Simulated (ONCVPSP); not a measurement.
# Pseudopotential generation for Ni: ONCV, LDA (Perdew-Wang 92)

Do these settings give a usable potential? It is generated, then checked for transferability, scattering, ghosts and hardness.

Method: ONCVPSP 4.0.1.1 (patched build), LDA (Perdew-Wang 92), scalar-relativistic.

## (1) Settings

Typed settings, in words:

```
element                 : nickel (Ni, Z = 28)
type                    : optimised norm-conserving Vanderbilt (ONCV)
frozen core             : [Ar]
valence charge          : 10
reference configuration : 3d8 4s1 (charge +1)
partial waves           : 4s: rc 1.75 bohr, ncon 4, nbas 8, qcut 3.9 1/bohr, 2 projectors, debl 3.3 Ha; p scattering state at 0.03 Ha: rc 1.80 bohr, ncon 4, nbas 7, qcut 5.1 1/bohr, 1 projector; 3d: rc 1.15 bohr, ncon 3, nbas 8, qcut 13.9 1/bohr, 1 projector
local potential         : polynomial inside 0.75 bohr (lpopt 5, dvloc0 1 Ha)
core correction         : not asked for
```

The outer shells as boxes (Hund's rule for the drawing; the calculation is spin-unpolarised):

```
[Ar] core
3d [↑↓][↑↓][↑↓][↑ ][↑ ]
4s [↑ ]
```

The nodes and maxima of the atom's own shells, from an earlier all-electron run, set the scale for the radii.

All-electron outer shells of the reference configuration (LDA (PZ), scalar-relativistic, ld1.x):

```tsv
shell	level (eV)	outermost node (bohr)	outermost maximum (bohr)
3p	-80.46	0.27	0.65
3d	-18.26	–	0.63
4s	-13.51	0.92	2.10
4p	-7.80	1.00	2.63
```

## (2) Generation

Input file Ni.dat:

```
# ATOM AND REFERENCE CONFIGURATION
# atsym  z   nc   nv     iexc    psfile
  Ni 28.00    5    2  -001012      upf
#
#   n    l    f
    1    0    2.00
    2    0    2.00
    2    1    6.00
    3    0    2.00
    3    1    6.00
    3    2    8.00
    4    0    1.00
#
# PSEUDOPOTENTIAL AND OPTIMIZATION
# lmax
    2
#
#   l,   rc,      ep,       ncon, nbas, qcut
    0    1.75    0.00    4    8    3.90
    1    1.80    0.03    4    7    5.10
    2    1.15    0.00    3    8   13.90
#
# LOCAL POTENTIAL
# lloc, lpopt,  rc(5),   dvloc0
    4    5    0.75    1.00
#
# VANDERBILT-KLEINMAN-BYLANDER PROJECTORs
# l, nproj, debl
    0    2    3.30
    1    1    2.10
    2    1    3.70
#
# MODEL CORE CHARGE
# icmod, fcfact, rcfact
    0    0.00    0.00
#
# LOG DERIVATIVE ANALYSIS
# epsh1, epsh2, depsh
   -2.00    5.00    0.02
#
# OUTPUT GRID
# rlmax, drl
    6.00    0.01
#
# TEST CONFIGURATIONS
# ncnf
    4
# nvcnf
#   n    l    f
    2
    3    2    8.00
    4    0    2.00
#
    2
    3    2    8.00
    4    0    0.00
#
    2
    3    2    7.00
    4    0    0.00
#
    2
    3    2    9.00
    4    0    0.00
#
```

On the command line:

```console
oncvpsp.x < Ni.dat > Ni.out
```

Output in Ni.out (without the consistency checks and plot data):

```text
ONCVPSP  (Optimized Norm-Conservinng Vanderbilt PSeudopotential)
scalar-relativistic version 4.0.1.1, modified

#   n    l    f        energy (Ha)
    1    0    2.00    -3.0150453E+02
    2    0    2.00    -3.6340413E+01
    2    1    6.00    -3.1355072E+01
    3    0    2.00    -4.3985639E+00
    3    1    6.00    -2.9568662E+00
    3    2    8.00    -6.7117590E-01
    4    0    1.00    -4.9632983E-01

Reference configufation results
  iterations    27
  all-electron total energy (Ha)   -1.51770746D+03

Begin loop to  construct optimized pseudo wave functions
and semi-local pseudopoentials for all angular momenta

   Wellstate for l =  0  n =  6
     eigenvalue =   2.8037
     asymptotic potential =   3.3037
     half-point radius =  3.2341

Calculating optimized projector #   1

 for l=   0

    Fraction of norm inside rc  0.199731
    Optimizing pswf for qcut=   3.91 a_B^-1,  ecut=   7.63 Ha
    Residual kinetic energy error=  1.81D-04 Ha

    Energy error per electron        Cutoff
         Ha          eV             Ha
         0.01000     0.27211        3.65
         0.00100     0.02721        5.58
         0.00010     0.00272       25.78
         0.00001     0.00027       56.53

Calculating optimized projector #   2

 for l=   0

    Fraction of norm inside rc  0.099251
    Optimizing pswf for qcut=   3.91 a_B^-1,  ecut=   7.63 Ha
    Residual kinetic energy error=  1.53D-02 Ha

    Energy error per electron        Cutoff
         Ha          eV             Ha
         0.01000     0.27211       11.65
         0.00100     0.02721       67.81
         0.00010     0.00272       80.04
         0.00001     0.00027      105.80

WARNING wellstate: moderately localized bound state found for n= 4 l=  1
WARNING scattering state with energy  0.05000000
WARNING will be used for the first projector

   Wellstate for l =  1  n =  5
     eigenvalue =   0.0500
     asymptotic potential =   0.5500
     half-point radius =  9.1419

Calculating optimized projector #   1

 for l=   1

    Fraction of norm inside rc  0.058284
    Optimizing pswf for qcut=   5.09 a_B^-1,  ecut=  12.97 Ha
    Residual kinetic energy error=  2.26D-04 Ha

    Energy error per electron        Cutoff
         Ha          eV             Ha
         0.01000     0.27211        1.36
         0.00100     0.02721        4.54
         0.00010     0.00272       25.09
         0.00001     0.00027       45.71

Calculating optimized projector #   1

 for l=   2

    Fraction of norm inside rc  0.703507
    Optimizing pswf for qcut=  13.90 a_B^-1,  ecut=  96.66 Ha
    Residual kinetic energy error=  8.18D-07 Ha

    Energy error per electron        Cutoff
         Ha          eV             Ha
         0.01000     0.27211       61.06
         0.00100     0.02721       72.64
         0.00010     0.00272       81.63
         0.00001     0.00027       88.76

Construct Vanderbilt / Kleinmman-Bylander projectors

B matrix Hermiticity error, ll=   0
   1   2   -1.5972E-04

  Orthonormal projector coefficients  1.2892E+01  1.7688E+00

Pseudoatom total energy  -37.313159

Diagnostic tests using Vanderbilt-Kleinman-Bylander pseudopotentials
  1 or more projectors used as specified by nproj input data

   l    rcore       rmatch      e in        delta e   norm test  slope test

   0   1.7584536   1.8118441  -0.4963298  -0.0000000   1.0000255   1.0000179
   0   1.7584536   1.8118441   2.8036702   0.0000006   1.0002773   1.0002773

   1   1.8010378   1.8557213   0.0500000   0.0000074   1.0000013   1.0000013

   2   1.1568373   1.1919613  -0.6711759  -0.0000276   0.9999958   0.9999761

 Testing for bound ghosts
   n   l    E NL Schr. Eq   E Basis Diag.   E Cutoff

       0                       -6.024632     83.99  WARNING - GHOST(-)
   1   0       -0.496330       -0.482784     83.99

       1                       -1.804450     46.85  WARNING - GHOST(-)
   2   1       -0.286539       -0.247949     46.85

   3   2       -0.671203       -0.664126    192.82

 Testing for highly-localized positive-energy ghosts
       l    <radius>/rc     E Basis Diag.   E Cutoff

Test configuration 0

   n   l     f        eae           eps        diff
   1   0  2.0000 -301.50453291
   2   0  2.0000  -36.34041251
   2   1  6.0000  -31.35507187
   3   0  2.0000   -4.39856387
   3   1  6.0000   -2.95686622
   3   2  8.0000   -0.67117590   -0.67120347   -2.76D-05
   4   0  1.0000   -0.49632983   -0.49632986   -3.16D-08

    Total energies and differences
      AE_ref= -1.51770746D+03  AE_tst= -1.51770746D+03  dif=  0.00D+00
      PS_ref= -3.73131585D+01  PS_tst= -3.73131585D+01  dif=  2.13D-14
      PSP excitation error= -2.13D-14

Test configuration 1

   n   l     f        eae           eps        diff
   1   0  2.0000 -301.16499621
   2   0  2.0000  -36.00806778
   2   1  6.0000  -31.02210308
   3   0  2.0000   -4.06083458
   3   1  6.0000   -2.61874951
   3   2  8.0000   -0.33590010   -0.33810097   -2.20D-03
   4   0  2.0000   -0.21533508   -0.21522620    1.09D-04

    Total energies and differences
      AE_ref= -1.51770746D+03  AE_tst= -1.51806003D+03  dif= -3.53D-01
      PS_ref= -3.73131585D+01  PS_tst= -3.76657209D+01  dif= -3.53D-01
      PSP excitation error= -1.47D-05

Test configuration 2

   n   l     f        eae           eps        diff
   1   0  2.0000 -301.89807023
   2   0  2.0000  -36.72270517
   2   1  6.0000  -31.73833666
   3   0  2.0000   -4.78763583
   3   1  6.0000   -3.34620687
   3   2  8.0000   -1.05508246   -1.05094412    4.14D-03

    Total energies and differences
      AE_ref= -1.51770746D+03  AE_tst= -1.51705871D+03  dif=  6.49D-01
      PS_ref= -3.73131585D+01  PS_tst= -3.66644547D+01  dif=  6.49D-01
      PSP excitation error=  3.85D-05

Test configuration 3

   n   l     f        eae           eps        diff
   1   0  2.0000 -302.64992471
   2   0  2.0000  -37.49529491
   2   1  6.0000  -32.50886414
   3   0  2.0000   -5.51529643
   3   1  6.0000   -4.06588002
   3   2  7.0000   -1.74158158   -1.74722661   -5.65D-03

    Total energies and differences
      AE_ref= -1.51770746D+03  AE_tst= -1.51566947D+03  dif=  2.04D+00
      PS_ref= -3.73131585D+01  PS_tst= -3.52753587D+01  dif=  2.04D+00
      PSP excitation error=  1.90D-04

Test configuration 4

   n   l     f        eae           eps        diff
   1   0  2.0000 -301.29111001
   2   0  2.0000  -36.10309961
   2   1  6.0000  -31.12020722
   3   0  2.0000   -4.18448888
   3   1  6.0000   -2.74814086
   3   2  9.0000   -0.48874875   -0.48495417    3.79D-03

    Total energies and differences
      AE_ref= -1.51770746D+03  AE_tst= -1.51781941D+03  dif= -1.12D-01
      PS_ref= -3.73131585D+01  PS_tst= -3.74205829D+01  dif= -1.07D-01
      PSP excitation error= -4.53D-03
```

Run time: 3.2 s. Hardware: 1 thread of Neoverse-N1, shared host.

The projector energies used in the p channel were 0.050 Ha; the program set a typed value aside.

Partial waves on a coarse radial grid (AE all-electron, PS pseudo):

```csv
r (bohr),3d AE,3d PS
0.090,0.0750,0.0155
0.180,0.3047,0.1111
0.270,0.5621,0.3146
0.360,0.7676,0.5857
0.450,0.9002,0.8442
0.540,0.9674,1.0187
0.630,0.9854,1.0838
0.720,0.9701,1.0597
0.810,0.9344,0.9896
0.900,0.8871,0.9106
0.990,0.8341,0.8401
1.080,0.7791,0.7796
1.170,0.7244,0.7244
1.260,0.6714,0.6714
1.350,0.6209,0.6209
1.440,0.5731,0.5731
1.530,0.5284,0.5284
1.620,0.4868,0.4868
1.710,0.4480,0.4480
1.800,0.4121,0.4121
1.890,0.3790,0.3790
1.980,0.3483,0.3483
2.070,0.3200,0.3200
2.160,0.2940,0.2939
2.250,0.2699,0.2699
2.340,0.2478,0.2478
```

## (3) Transferability, from the output's test configurations

The tests as a table, with energies relative to 3d8 4s1.

```csv
valence configuration,charge,ΔE all-electron (eV),error AE − PS (meV)
3d8 4s2,0,-9.594,-0.4
3d8 4s0,+2,17.653,+1.0
3d7 4s0,+3,55.457,+5.2
3d9 4s0,+1,-3.046,-123
```

## (4) Logarithmic derivatives

Taken from the files of the generation run. The phase is arctan(r·R′/R) of the radial function R, unwrapped, with energies in Ha. A pole is an energy at which the radial function vanishes at the test radius. The pseudo phase is shifted by a multiple of π to meet the all-electron one at the reference energy. Levels narrower than the energy grid can be missing from the poles. The last column is the largest difference on the grid between −0.5 and +0.5 Ha.

```tsv
channel	radius (bohr)	reference (Ha)	poles AE	poles PS	window around the reference with phases within 0.05 rad (Ha)	largest difference near zero (rad)
s	1.78	-0.50	2.80	2.80	below 4.7	0.002
p	1.82	0.05	3.27	-1.77, 2.82	-1.4 to 3.1	0.002
d	1.17	-0.67	0.66	0.70	below 2.6	0.005
```

Phases (rad) along the scan:

```csv
E (Ha),d AE,d PS,s AE,s PS
-1.98,0.340,0.352,1.039,1.029
-1.62,-0.070,-0.060,0.908,0.900
-1.26,-0.546,-0.542,0.691,0.686
-0.90,-0.929,-0.928,0.314,0.312
-0.54,-1.180,-1.180,-0.238,-0.238
-0.18,-1.344,-1.343,-0.732,-0.733
0.18,-1.458,-1.455,-1.034,-1.036
0.54,-1.545,-1.539,-1.209,-1.211
0.90,-1.616,-1.606,-1.320,-1.321
1.26,-1.678,-1.664,-1.395,-1.397
1.62,-1.736,-1.716,-1.451,-1.452
1.98,-1.794,-1.767,-1.494,-1.495
2.34,-1.857,-1.818,-1.531,-1.531
2.70,-1.927,-1.873,-1.562,-1.562
3.06,-2.010,-1.934,-1.591,-1.592
3.42,-2.115,-2.005,-1.620,-1.621
3.78,-2.253,-2.090,-1.649,-1.652
4.14,-2.443,-2.197,-1.680,-1.690
4.50,-2.705,-2.336,-1.715,-1.742
4.86,-3.038,-2.519,-1.759,-1.835
```

## (5) Plane-wave cutoff and ghosts

From the same output: the cutoffs (Ha) at which the residual kinetic energy of the hardest occupied pseudo-wave falls to 1 and 0.1 mHa per electron are 73 Ha and 82 Ha.

The program's own ghost test: GHOST(-) flagged for s at -163.9 eV, p at -49.1 eV; no localised positive-energy state flagged.

Cutoff (Ha) at which the first wave of each channel reaches a given error (Ha per electron):

```csv
error,s,p,d
1.0e-02,3.6,1.4,61.1
3.2e-03,4.7,1.8,66.8
1.0e-03,5.6,4.5,72.6
3.2e-04,6.9,11.6,77.4
1.0e-04,25.8,25.1,81.6
3.2e-05,50.5,40.9,85.5
1.0e-05,56.5,45.7,88.8
```

## (6) Summary of results

| quantity | value |
| --- | --- |
| cutoffs for 1 and 0.1 mHa per electron, occupied waves | 73 Ha and 82 Ha |
| bound ghosts | s at -163.94 eV, p at -49.10 eV |
| GHOST(+) flags | none at low energy |
| largest test error (AE − PS) | -123 meV, for 3d9 4s0 |
| largest phase difference near zero energy, channels read | 0.005 rad |
| projector energies reset by the program | p: 0.050 Ha |

It has a bound ghost (s, p), a state that the atom doesn't have, and that rules the file out. The worst unpolarised test, 3d9 4s0, is off by 123 meV on 3.0 eV; by total energies transferability rates as poor. The potential is very hard: the looser tolerance needs 73 Ha. At the looser tolerance the 3d wave is the slowest; 4s needs 6 Ha. Near zero energy the phases of the channels with partial waves agree within 0.005 rad. The pseudo curves have a pole with no partner nearby in the atom's: p at -1.77 Ha. These are tests on the free atom; a crystal test is still owed.
